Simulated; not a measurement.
# YCoSe3: one candidate structure

Where does YCoSe3 go from the start given, cubic perovskite type (Pm-3m, No. 221)?

Method: DFT PBE, scalar-relativistic, plane waves, PAW.

**1. The starting structure**

It takes space group Pm-3m (No. 221, cubic). The conventional cell has a = 4.779 Å, b = 4.779 Å, c = 4.779 Å, α = 90.00°, β = 90.00°, γ = 90.00°. Y (site symmetry m-3m) has 12 Se at 3.38 Å in its first shell of neighbours. Around Co (site symmetry m-3m) lie 6 Se at 2.39 Å. Around Se (site symmetry 4/mmm) lie 2 Co at 2.39 Å and 4 Y at 3.38 Å.

Coordinates:

```cif
data_structure
_symmetry_space_group_name_H-M 'P 1'
_symmetry_Int_Tables_number 1
_cell_length_a 4.7787
_cell_length_b 4.7787
_cell_length_c 4.7787
_cell_angle_alpha 90.000
_cell_angle_beta 90.000
_cell_angle_gamma 90.000
_cell_volume 109.12
loop_
_atom_site_label
_atom_site_type_symbol
_atom_site_fract_x
_atom_site_fract_y
_atom_site_fract_z
_atom_site_occupancy
Y1 Y 0.00000 0.00000 0.00000 1
Co1 Co 0.50000 0.50000 0.50000 1
Se1 Se 0.00000 0.50000 0.50000 1
Se2 Se 0.50000 0.00000 0.50000 1
Se3 Se 0.50000 0.50000 0.00000 1
```

**2. Quick check of gap, pressure and forces**

input.yaml

```yaml
crystal:
  lattice:
    - [4.7786667096, 0.0, 0.0]
    - [0.0, 4.7786667096, 0.0]
    - [0.0, 0.0, 4.7786667096]
  atoms:
    - { symbol: "Y", position: [0.0, 0.0, 0.0] }
    - { symbol: Co, position: [0.5, 0.5, 0.5], spin: 3.0 }
    - { symbol: Se, position: [0.0, 0.5, 0.5] }
    - { symbol: Se, position: [0.5, 0.0, 0.5] }
    - { symbol: Se, position: [0.5, 0.5, 0.0] }
basis:
  ecutwfc: 420
kpoints:
  mp_grid: { grid: [4, 4, 4] }
hamiltonian:
  xc: pbe
scf:
  occupations: { method: gaussian, width: 0.1 }
  lower_state_search: "off"
output:
  forces: true
  stress: true
  eigenvalues: true
  populations: true
magnetization:
  spin_polarized: true
```

Started as:

```bash
> dft run input.yaml --threads 1 --pin off --max-ram 2560MiB --backend cpu --events-out ev --progress --plain --runs-dir out
```

What it wrote:

```text
[... 54 lines left out ...]
SCF 1 converged in 21 iterations: F = -25384.851852 eV  dr2 = 2.80e-9
SCF converged after 21 iterations
Magnetization: 1.0766 μB (38.5383 up, 37.4617 down)
Absolute magnetization: 1.1375 μB (∫|ρ↑−ρ↓|, with the PAW one-centre terms)
Spin contamination: 0.0179 ħ² per cell (⟨S²⟩ above its minimum at these occupations)
Per-site moments (μB) at R_I (Å): [(0.00548902154760473, 1.3938488995977836), (0.8289119661888933, 0.9856000088550001), (0.04165116893193015, 0.9856000088550001), (0.04165116893193026, 0.9856000088550001), (0.04165116893193042, 0.9856000088550001)]
Free energy (F): -25384.851852 eV
Harris-Foulkes:  -25384.851852 eV  (|F-HF|=1.51e-9)
Internal energy: -25384.818515 eV  (E = F + TS)
E sigma→0 (E₀):  -25384.835183 eV
Entropy (-TS):   -0.033338 eV (-6.668 meV/atom)
Fermi energy:    10.777684 eV
--- Per-component energies (eV) ---
  E_band       = -1512.171307
  E_kinetic    = 1109.996036
  E_local      = -12240.625299  (includes V_loc(G=0)·N_el)
  E_nonlocal   = -1275.122320
  E_hartree    = 5741.879975
  E_xc         = -643.627252
  E_vxc        = -697.147223  (∫ρ·V_xc dr)
  E_paw        = -10078.888817  (= ΣΔE_a)
  E_vpaw       = 106.972523  (= ΣTr[D̂ρ^β])
  E_aug_tail   = -0.001661  (compensation charges beyond the density's cutoff)
  E_ewald      = -7998.429178
  E_smearing   = -0.033338  (= −TS)
  E_closure    = 0.000000  (closes the sum)
  Σ components = -25384.851852   (vs F -25384.851852, Δ=0.00e0)
--- Forces (eV/Å), atoms counted from 1 ---
  atom   1  Y     -0.00000000     0.00000000     0.00000000
  atom   2  Co     0.00000000     0.00000000     0.00000000
  atom   3  Se     0.00000000    -0.00000000     0.00000000
  atom   4  Se    -0.00000000    -0.00000000     0.00000000
  atom   5  Se    -0.00000000     0.00000000    -0.00000000
  max |Σ_I F_I| component: 6.10e-29 eV/Å
--- Stress (GPa, compression-positive) ---
       -2.463405      -0.000000       0.000000
       -0.000000      -2.463405       0.000000
        0.000000       0.000000      -2.463405
  P = ⅓ Tr σ = -2.4634 GPa (-24.634 kbar)
--- Band table (eV; the first three rows and the last of 20) ---
  k-point 0 ↑: bands = ["-84.2343", "-47.5567", "-47.5567", "-47.5567", "-36.7536", "-36.7515", "-36.7515", "-36.7320", "-36.7320", "-36.7320", "-36.7274", "-36.7274", "-36.7274", "-36.6927", "-36.6927", "-36.6927", "-36.6912", "-36.6912", "-36.6890", "-33.4010", "-13.2669", "-13.2669", "-13.2669", "-3.6003", "-1.3805", "-1.3805", "5.9701", "5.9701", "5.9701", "8.8979", "8.8979", "8.8979", "9.4118", "9.4118", "9.4118", "9.6404", "9.6404", "10.5577", "10.5577", "10.5577", "11.3555", "11.6427", "11.6427", "12.2193", "12.2193", "12.2193", "14.9735", "19.1327"]
  k-point 1 ↑: bands = ["-84.2343", "-47.5569", "-47.5567", "-47.5567", "-36.7532", "-36.7515", "-36.7512", "-36.7320", "-36.7313", "-36.7313", "-36.7280", "-36.7280", "-36.7274", "-36.6927", "-36.6927", "-36.6927", "-36.6912", "-36.6910", "-36.6893", "-33.4009", "-13.2755", "-13.2660", "-13.2660", "-3.3451", "-1.6698", "-1.3503", "5.9271", "6.1251", "6.1251", "8.0861", "8.0861", "8.5038", "8.5245", "8.9222", "9.7075", "9.7513", "9.7513", "10.4253", "10.4253", "10.6278", "12.1307", "12.2286", "12.5591", "12.9154", "13.1205", "13.1205", "16.5290", "17.7092"]
  k-point 2 ↑: bands = ["-84.2343", "-47.5572", "-47.5567", "-47.5567", "-36.7529", "-36.7515", "-36.7509", "-36.7320", "-36.7297", "-36.7297", "-36.7296", "-36.7296", "-36.7274", "-36.6927", "-36.6927", "-36.6927", "-36.6912", "-36.6905", "-36.6898", "-33.4007", "-13.2841", "-13.2652", "-13.2652", "-2.9240", "-2.1331", "-1.3193", "6.2212", "6.3640", "6.3640", "7.3239", "7.4901", "7.4901", "7.9683", "8.9469", "9.7141", "9.8506", "9.8506", "10.3075", "10.3075", "10.8283", "12.2385", "12.6144", "13.9268", "14.2306", "14.2306", "14.6963", "15.6383", "17.8101"]
  k-point 9 ↓: bands = ["-83.2864", "-46.6302", "-46.6302", "-46.6302", "-36.7473", "-36.7473", "-36.7473", "-36.7246", "-36.7246", "-36.7246", "-36.7239", "-36.7239", "-36.7239", "-36.6787", "-36.6775", "-36.6775", "-36.6758", "-36.6758", "-36.6758", "-33.3989", "-13.2768", "-13.2768", "-13.2768", "-1.9033", "-1.9033", "-1.9033", "3.8312", "5.9354", "5.9354", "5.9354", "7.3699", "7.3699", "10.7707", "10.7707", "10.7707", "11.3266", "11.3266", "11.3266", "11.7852", "12.6232", "12.6232", "12.6232", "12.9844", "12.9844", "14.3480", "14.3480", "17.3589", "17.3589"]
--- Löwdin populations: 5 sites ---
  site symbol       q [e]    m [muB]
     0      Y     10.1296     0.0020
     1     Co     16.4585     0.8315
     2     Se     16.3760     0.0841
     3     Se     16.3760     0.0841
     4     Se     16.3760     0.0841
  spilling = 0.003737 (of n_electrons = 76.000000)
```

Run time: 13 s. Hardware: 1 thread of Arm Neoverse V2, shared host; peak memory 0.42 GiB.

Per atom:

| atom | moment in the atom's sphere (μB) | Löwdin electrons |
| --- | --- | --- |
| Y1 | 0.01 | 10.13 |
| Co2 | 0.83 | 16.46 |
| Se3 | 0.04 | 16.38 |
| Se4 | 0.04 | 16.38 |
| Se5 | 0.04 | 16.38 |

The Löwdin counts miss 0.28 of the 76 electrons, which the atomic orbitals do not span, so they are no charges.

The probe gives pressure -2.5 GPa, largest force 0.00 eV/Å, gap on this mesh none (metal). By this gap the next run takes a mesh of 8×8×8.

**3. Full relaxation**

input.yaml

```yaml
crystal:
  lattice:
    - [4.7786667096, 0.0, 0.0]
    - [0.0, 4.7786667096, 0.0]
    - [0.0, 0.0, 4.7786667096]
  atoms:
    - { symbol: "Y", position: [0.0, 0.0, 0.0] }
    - { symbol: Co, position: [0.5, 0.5, 0.5], spin: 0.91 }
    - { symbol: Se, position: [0.0, 0.5, 0.5] }
    - { symbol: Se, position: [0.5, 0.0, 0.5] }
    - { symbol: Se, position: [0.5, 0.5, 0.0] }
basis:
  ecutwfc: 420
kpoints:
  mp_grid: { grid: [8, 8, 8] }
hamiltonian:
  xc: pbe
scf:
  occupations: { method: gaussian, width: 0.1 }
output:
  forces: true
  stress: true
  eigenvalues: true
  populations: true
magnetization:
  spin_polarized: true
relax:
  adjacent_minimum: "off"
  f_tol: 0.01
  max_steps: 80
  cell: { stress_tol: 0.05 }
```

Started as:

```bash
> dft run input.yaml --threads 1 --pin off --max-ram 2560MiB --backend cpu --events-out ev --progress --plain --runs-dir out
```

What it wrote:

```text
Warning: RAYON_NUM_THREADS=1 ignored (pool sized by the plan → 1); use --threads N
Engine: dft, aarch64-unknown-linux-gnu
Pseudopotentials: kind: paw
Pseudopotential: Y, paw, valence charge 11, recommended cutoff 420 eV (normal), Y.paw
Pseudopotential: Co, paw, valence charge 17, recommended cutoff 420 eV (normal), Co.paw
Pseudopotential: Se, paw, valence charge 16, recommended cutoff 420 eV (normal), Se.paw
Functional definition: PBE
  parameter kappa = 0.804
  parameter beta = 0.06672455060314922
  exchange = pbe_x(kappa = kappa, mu = beta*pi^2/3)
  correlation = pbe_c(beta = beta)
Crystal: 5 atoms, lattice volume = 109.124 Å³
Basis set: ecut = 420 eV, 2103 PW (Γ), exchange–correlation on 64×64×64 points (8 copies of the dense FFT grid, shifted against one another)
Bands: 47, of which v1, the nominal top of the filled ones, is band 38 counted from 1 (37 counted from 0)
Symmetry: 48 space group operations
Space group: Pm-3m (ITA 221), of the structure as read, at distance tolerance 4.8e-5 Å
Magnetic group: BNS 221.92 (UNI 1594), of the structure as read, at distance tolerance 4.8e-5 Å
k-points: 35 of 512
Non-local potential: Y, projectors of the file, l = 0: 3, l = 1: 2, l = 2: 2, l = 3: 1
Non-local potential: Co, projectors of the file, l = 0: 3, l = 1: 2, l = 2: 3, l = 3: 1
Non-local potential: Se, projectors of the file, l = 0: 2, l = 1: 2, l = 2: 3, l = 3: 1
PAW form: soft (Blöchl's): semilocal exchange-correlation on the pseudo side does not see the compensation charge
PAW one-centre angular grid: Y, 590 points (default); XC on 64 Gauss nodes
PAW one-centre angular grid: Co, 590 points (default); XC on 64 Gauss nodes
PAW one-centre angular grid: Se, 590 points (default); XC on 64 Gauss nodes
Initial density: superposition of atomic densities (chi_scale 0.1, normalization cell, long waves kept (reshape's long-wave potential 0.00 eV rms))
Starting moments: Σ|m| = 0.91 μB on 1 of 5 sites
Initial wavefunctions: pseudopotential atomic-orbital guess
Functional: x = pbe(κ = 0.804, μ = 0.2195149727645171), c = pbe(β = 0.06672455060314922)
SCF iter   1: F=—  HF=-25382.946556 eV  |F-HF|=—  |Δ(HF+E_count)|=         —  Δρ=3.74e-2 (↑3.74e-2 ↓2.79e-2)  dr2=5.18e0  dr2_m=4.67e-2  M=1.024 μB ∫|m|=1.106 μB  β_m=0.30  ethr=3.10e-3  ⟨swp⟩=5.9  Hψ=11096  notcnv=0
Mixer restart at iter 1: flushing history
preconditioner: auto → Kerker (q_TF=auto, 2.569 Å⁻¹)  [metal: Δε(μ)=0.007 eV  Ē_g=6.654 eV  σ=0.100 eV  W_gap=0.04  n_scr=26 (ndim 8)  ℏωp=19.5 eV  f_vac=0.000  D(μ)=6.93/eV (n_scr^D=80)]
spin=Collinear: Kerker preconditioning applied to the charge; magnetization (m = ρ↑ − ρ↓) channel mixes plain (no charge-response kernel on spin).
SCF iter   2: F=—  HF=-25383.972677 eV  |F-HF|=—  |Δ(HF+E_count)|=    1.03e0  Δρ=1.77e-2 (↑1.77e-2 ↓1.42e-2)  dr2=1.34e0  dr2_m=2.19e-2  M=1.073 μB ∫|m|=1.139 μB  β_m=0.42  ethr=3.10e-3  ⟨swp⟩=2.7  Hψ=5140  notcnv=0  defer=98
SCF iter   3: F=—  HF=-25384.506680 eV  |F-HF|=—  |Δ(HF+E_count)|=   5.34e-1  Δρ=1.03e-2 (↑1.00e-2 ↓1.03e-2)  dr2=6.09e-1  dr2_m=9.26e-4  M=1.050 μB ∫|m|=1.125 μB  β_m=0.46  ethr=1.76e-3  ⟨swp⟩=2.0  Hψ=4513  notcnv=0  defer=100
SCF iter   4: F=—  HF=-25384.758808 eV  |F-HF|=—  |Δ(HF+E_count)|=   2.52e-1  Δρ=5.21e-3 (↑4.72e-3 ↓5.21e-3)  dr2=1.50e-1  dr2_m=6.67e-3  M=1.005 μB ∫|m|=1.100 μB  β_m=0.73  ethr=8.02e-4  ⟨swp⟩=2.6  Hψ=4955  notcnv=0  defer=99
SCF iter   5: F=—  HF=-25384.768121 eV  |F-HF|=—  |Δ(HF+E_count)|=         —  Δρ=1.69e-2 (↑1.69e-2 ↓1.40e-2)  dr2=2.73e-2  dr2_m=2.35e-1  M=0.574 μB ∫|m|=0.721 μB  β_m=0.73  ethr=1.97e-4  ⟨swp⟩=2.0  Hψ=4972  notcnv=0  defer=99
Mixer restart at iter 5: flushing history
SCF iter   6: F=—  HF=-25384.768353 eV  |F-HF|=—  |Δ(HF+E_count)|=   2.33e-4  Δρ=1.17e-2 (↑1.17e-2 ↓1.03e-2)  dr2=4.58e-3  dr2_m=1.20e-1  M=0.431 μB ∫|m|=0.557 μB  β_m=0.55  ethr=3.60e-5  ⟨swp⟩=2.1  Hψ=6385  notcnv=0  defer=99
SCF iter   7: F=—  HF=-25384.767606 eV  |F-HF|=—  |Δ(HF+E_count)|=   7.47e-4  Δρ=1.73e-3 (↑1.73e-3 ↓1.48e-3)  dr2=1.60e-3  dr2_m=2.40e-3  M=0.338 μB ∫|m|=0.405 μB  β_m=0.66  ethr=6.02e-6  ⟨swp⟩=2.0  Hψ=6201  notcnv=0  defer=99
SCF iter   8: F=—  HF=-25384.764715 eV  |F-HF|=—  |Δ(HF+E_count)|=   2.89e-3  Δρ=1.62e-3 (↑1.62e-3 ↓6.14e-4)  dr2=8.71e-4  dr2_m=1.11e-3  M=0.306 μB ∫|m|=0.352 μB  β_m=0.82  ethr=2.10e-6  ⟨swp⟩=2.0  Hψ=5992  notcnv=0  defer=99
SCF iter   9: F=—  HF=-25384.765036 eV  |F-HF|=—  |Δ(HF+E_count)|=   3.21e-4  Δρ=4.46e-4 (↑4.46e-4 ↓2.71e-4)  dr2=2.66e-4  dr2_m=1.21e-5  M=0.320 μB ∫|m|=0.368 μB  β_m=0.70  ethr=1.15e-6  ⟨swp⟩=2.0  Hψ=6010  notcnv=0  defer=99
SCF iter  10: F=—  HF=-25384.764954 eV  |F-HF|=—  |Δ(HF+E_count)|=   8.22e-5  Δρ=5.00e-4 (↑1.18e-4 ↓5.00e-4)  dr2=1.71e-4  dr2_m=9.15e-5  M=0.318 μB ∫|m|=0.366 μB  β_m=0.66  ethr=3.50e-7  ⟨swp⟩=2.0  Hψ=5986  notcnv=0  defer=99
SCF iter  11: F=—  HF=-25384.764946 eV  |F-HF|=—  |Δ(HF+E_count)|=   8.08e-6  Δρ=1.77e-4 (↑6.33e-5 ↓1.77e-4)  dr2=5.74e-5  dr2_m=4.17e-6  M=0.317 μB ∫|m|=0.363 μB  β_m=0.58  ethr=2.25e-7  ⟨swp⟩=1.5  Hψ=3589  notcnv=0  defer=99
SCF iter  12: F=—  HF=-25384.765064 eV  |F-HF|=—  |Δ(HF+E_count)|=   1.18e-4  Δρ=7.97e-5 (↑7.97e-5 ↓7.92e-5)  dr2=2.22e-6  dr2_m=5.92e-6  M=0.317 μB ∫|m|=0.362 μB  β_m=0.79  ethr=7.55e-8  ⟨swp⟩=2.0  Hψ=3779  notcnv=0  defer=99
SCF iter  13: F=—  HF=-25384.765065 eV  |F-HF|=—  |Δ(HF+E_count)|=   6.62e-7  Δρ=5.72e-5 (↑3.72e-5 ↓5.72e-5)  dr2=1.02e-6  dr2_m=2.07e-6  M=0.318 μB ∫|m|=0.362 μB  β_m=0.90  ethr=2.92e-9  ⟨swp⟩=2.0  Hψ=3844  notcnv=0  defer=99
SCF iter  14: F=—  HF=-25384.765065 eV  |F-HF|=—  |Δ(HF+E_count)|=   1.10e-7  Δρ=1.48e-5 (↑1.48e-5 ↓7.14e-6)  dr2=4.87e-7  dr2_m=1.71e-8  M=0.318 μB ∫|m|=0.363 μB  β_m=0.95  ethr=1.34e-9  ⟨swp⟩=2.0  Hψ=5012  notcnv=0  defer=99
SCF iter  15: F=—  HF=-25384.765065 eV  |F-HF|=—  |Δ(HF+E_count)|=   8.75e-9  Δρ=5.41e-6 (↑5.41e-6 ↓3.91e-6)  dr2=4.30e-9  dr2_m=2.13e-8  M=0.318 μB ∫|m|=0.363 μB  β_m=0.93  ethr=6.40e-10  ⟨swp⟩=2.0  Hψ=3905  notcnv=0  defer=99
SCF iter  16: F=—  HF=-25384.765065 eV  |F-HF|=—  |Δ(HF+E_count)|=   1.33e-9  Δρ=7.18e-7 (↑7.18e-7 ↓2.52e-7)  dr2=1.31e-9  dr2_m=9.98e-11  M=0.319 μB ∫|m|=0.363 μB  β_m=0.81  ethr=5.65e-12  ⟨swp⟩=2.0  Hψ=5850  notcnv=0  defer=99
SCF iter  17: F=-25384.765065 eV  HF=-25384.765065 eV  |F-HF|=7.28e-11  |Δ(HF+E_count)|=  4.62e-10  Δρ=3.39e-7 (↑2.74e-7 ↓3.39e-7)  dr2=2.18e-10  dr2_m=4.12e-12  M=0.319 μB ∫|m|=0.363 μB  ethr=1.72e-12  ⟨swp⟩=7.2  Hψ=11458  notcnv=0
SCF 1 converged in 17 iterations: F = -25384.765065 eV  dr2 = 2.18e-10
relax step   1: F+E_penalty+E_count = -25384.76506490 eV  Δ(F+E_penalty+E_count) = +0.000e0 eV  max|allowed force component| = 1.993e-29 eV/Å  Δτ_max = 0.0000 Å  P = -3.057 GPa  Ω = 109.124 Å³  (17 SCF iters, dr2 threshold 1.00e-7 eV, accepted)
[... 18 lines left out ...]
relax step   2: F+E_penalty+E_count = -25384.80867367 eV  Δ(F+E_penalty+E_count) = -4.361e-2 eV  max|allowed force component| = 2.377e-29 eV/Å  Δτ_max = 0.0000 Å  P = -0.163 GPa  Ω = 104.975 Å³  energy of the carried Pulay correction = +5.720e-4 eV  (10 SCF iters, dr2 threshold 5.00e-7 eV, accepted)
[... 17 lines left out ...]
relax step   3: F+E_penalty+E_count = -25384.80881212 eV  Δ(F+E_penalty+E_count) = -1.384e-4 eV  max|allowed force component| = 8.131e-29 eV/Å  Δτ_max = 0.0000 Å  P = +0.012 GPa  Ω = 104.750 Å³  energy of the carried Pulay correction = +6.036e-4 eV  (11 SCF iters, dr2 threshold 6.68e-8 eV, accepted)
[... 16 lines left out ...]
relax step   4: F+E_penalty+E_count = -25384.80823658 eV  Δ(F+E_penalty+E_count) = +5.755e-4 eV  max|allowed force component| = 2.009e-29 eV/Å  Δτ_max = 0.0000 Å  P = +0.012 GPa  Ω = 104.750 Å³  stress off target by 1.19e-2 GPa  SCF on the basis re-selected at this cell (its energy is not comparable with the rows above)  (11 SCF iters)
basis re-selected at this cell: Δ(F+E_penalty+E_count) = +5.755e-4 eV, ΔP = +0.000 GPa vs the last step (what re-selecting the basis moved, of the pressure what is left beyond the Pulay correction that the steps carried, after the strain that the cell walked since its last selection, with what the two solves' SCF thresholds leave and, on support functions, any second-order correction that the steps lacked; it is no measure of the basis error at this ecutwfc). This SCF's stress stands 1.19e-2 GPa from its target on what of the cell is left free (relax.cell.stress_tol is 5.00e-2 GPa) and its largest allowed force component is 2.01e-29 eV/Å (relax.f_tol is 1.00e-2 eV/Å): within both
SCF converged after 11 iterations
Magnetization: 0.2325 μB (38.1162 up, 37.8838 down)
Absolute magnetization: 0.2589 μB (∫|ρ↑−ρ↓|, with the PAW one-centre terms)
Spin contamination: 0.0064 ħ² per cell (⟨S²⟩ above its minimum at these occupations)
Per-site moments (μB) at R_I (Å): [(-0.0024916106703522186, 1.3749694736364912), (0.17306108081396193, 0.9722502387328608), (0.011501446945767957, 0.9722502387328608), (0.011501446945767857, 0.9722502387328608), (0.011501446945767746, 0.9722502387328608)]
Free energy (F): -25384.808237 eV
Harris-Foulkes:  -25384.808237 eV  (|F-HF|=3.64e-12)
Internal energy: -25384.785272 eV  (E = F + TS)
E sigma→0 (E₀):  -25384.796754 eV
Entropy (-TS):   -0.022965 eV (-4.593 meV/atom)
Fermi energy:    11.355962 eV
--- Per-component energies (eV) ---
  E_band       = -1467.455539
  E_kinetic    = 1114.412887
  E_local      = -12069.448938  (includes V_loc(G=0)·N_el)
  E_nonlocal   = -1274.536043
  E_hartree    = 5677.720630
  E_xc         = -645.162562
  E_vxc        = -699.238143  (∫ρ·V_xc dr)
  E_paw        = -10079.515589  (= ΣΔE_a)
  E_vpaw       = 105.915458  (= ΣTr[D̂ρ^β])
  E_aug_tail   = -0.001675  (compensation charges beyond the density's cutoff)
  E_ewald      = -8108.253981
  E_smearing   = -0.022965  (= −TS)
  E_closure    = -0.000000  (closes the sum)
  Σ components = -25384.808237   (vs F -25384.808237, Δ=0.00e0)
--- Forces (eV/Å), atoms counted from 1 ---
  atom   1  Y      0.00000000    -0.00000000    -0.00000000
  atom   2  Co     0.00000000     0.00000000    -0.00000000
  atom   3  Se     0.00000000    -0.00000000    -0.00000000
  atom   4  Se     0.00000000    -0.00000000    -0.00000000
  atom   5  Se    -0.00000000     0.00000000    -0.00000000
  max |Σ_I F_I| component: 2.58e-29 eV/Å
--- Stress (GPa, compression-positive) ---
        0.011881      -0.000000       0.000000
       -0.000000       0.011881      -0.000000
        0.000000      -0.000000       0.011881
  P = ⅓ Tr σ = 0.0119 GPa (0.119 kbar)
--- Band table (eV; the first three rows and the last of 70) ---
  k-point 0 ↑: bands = ["-83.1017", "-46.4443", "-46.4443", "-46.4443", "-36.2294", "-36.2269", "-36.2269", "-36.2019", "-36.2019", "-36.2019", "-36.1964", "-36.1964", "-36.1964", "-36.1485", "-36.1485", "-36.1485", "-36.1471", "-36.1471", "-36.1444", "-32.5760", "-12.4579", "-12.4579", "-12.4579", "-3.2319", "-0.8403", "-0.8403", "6.3958", "6.3958", "6.3958", "9.8402", "9.8402", "9.8402", "9.9988", "9.9988", "9.9988", "10.5700", "10.5700", "11.2210", "11.2210", "11.2210", "12.0543", "12.3376", "12.3376", "12.9518", "12.9518", "12.9518", "16.0489"]
[... 3 lines left out ...]
--- Relaxed structure (3 steps of the walk, 3 accepted, 1 SCFs on fresh bases) ---
  F+E_penalty+E_count = -25384.80823658 eV   max|allowed force component| = 2.009e-29 eV/Å   (the final SCF, on the basis selected at the relaxed cell)
  cell:  # Å, volume = 104.7496 Å³
    - [4.713940551432052, -1.925929944387236e-34, 5.135813185032629e-34]
    - [-1.925929944387236e-34, 4.713940551432052, 2.5679065925163143e-34]
    - [5.135813185032629e-34, 2.5679065925163143e-34, 4.713940551432052]
  atoms:
    - { symbol: Y, position: [5.474445070365987e-35, 1.5113498660513432e-36, 2.686844206313159e-36] }
    - { symbol: Co, position: [0.5, 0.5, 0.5] }
    - { symbol: Se, position: [-1.578520971207355e-35, 0.5, 0.5] }
    - { symbol: Se, position: [0.5, -1.6792776289113602e-37, 0.5] }
    - { symbol: Se, position: [0.5, 0.5, -1.511349866045236e-36] }
--- Löwdin populations: 5 sites ---
  site symbol       q [e]    m [muB]
     0      Y     10.1796    -0.0069
     1     Co     16.5199     0.1726
     2     Se     16.3389     0.0234
     3     Se     16.3389     0.0234
     4     Se     16.3389     0.0234
  spilling = 0.003731 (of n_electrons = 76.000000)
```

It took 1.9 min on 1 thread of Arm Neoverse V2, shared host; peak memory 0.56 GiB.

Step by step:

| step | E - E(step 1) (eV/cell) | largest force component (eV/Å) | pressure (GPa) | volume (Å³) |
| --- | --- | --- | --- | --- |
| 1 | 0.0000 | 0.0000 | -3.06 | 109.12 |
| 2 | -0.0436 | 0.0000 | -0.16 | 104.97 |
| 3 | -0.0437 | 0.0000 | 0.01 | 104.75 |
| 4 | -0.0432 | 0.0000 | 0.01 | 104.75 |

Step 1 is the start. Step 4 repeats the geometry before it on a plane-wave basis chosen anew for that cell, so its energy need not be comparable with the rows above.

|  | before | after | change |
| --- | --- | --- | --- |
| a (Å) | 4.779 | 4.714 | -1.4 % |
| b (Å) | 4.779 | 4.714 | -1.4 % |
| c (Å) | 4.779 | 4.714 | -1.4 % |
| volume (Å³/atom) | 21.82 | 20.95 | -4.0 % |
| shortest distance (Å) | 2.389 | 2.357 | -1.4 % |
| space group (0.01 Å) | Pm-3m | Pm-3m | same |

Forces and stress were held to the start's 48 operations: a distortion of lower symmetry was not tested.

Site by site:

| atom | moment in the atom's sphere (μB) | Löwdin electrons |
| --- | --- | --- |
| Y1 | 0.00 | 10.18 |
| Co2 | 0.17 | 16.52 |
| Se3 | 0.01 | 16.34 |
| Se4 | 0.01 | 16.34 |
| Se5 | 0.01 | 16.34 |

The Löwdin counts miss 0.28 of the 76 electrons, which the atomic orbitals do not span, so they are no charges.

(Part 1 of 2 ends here.)
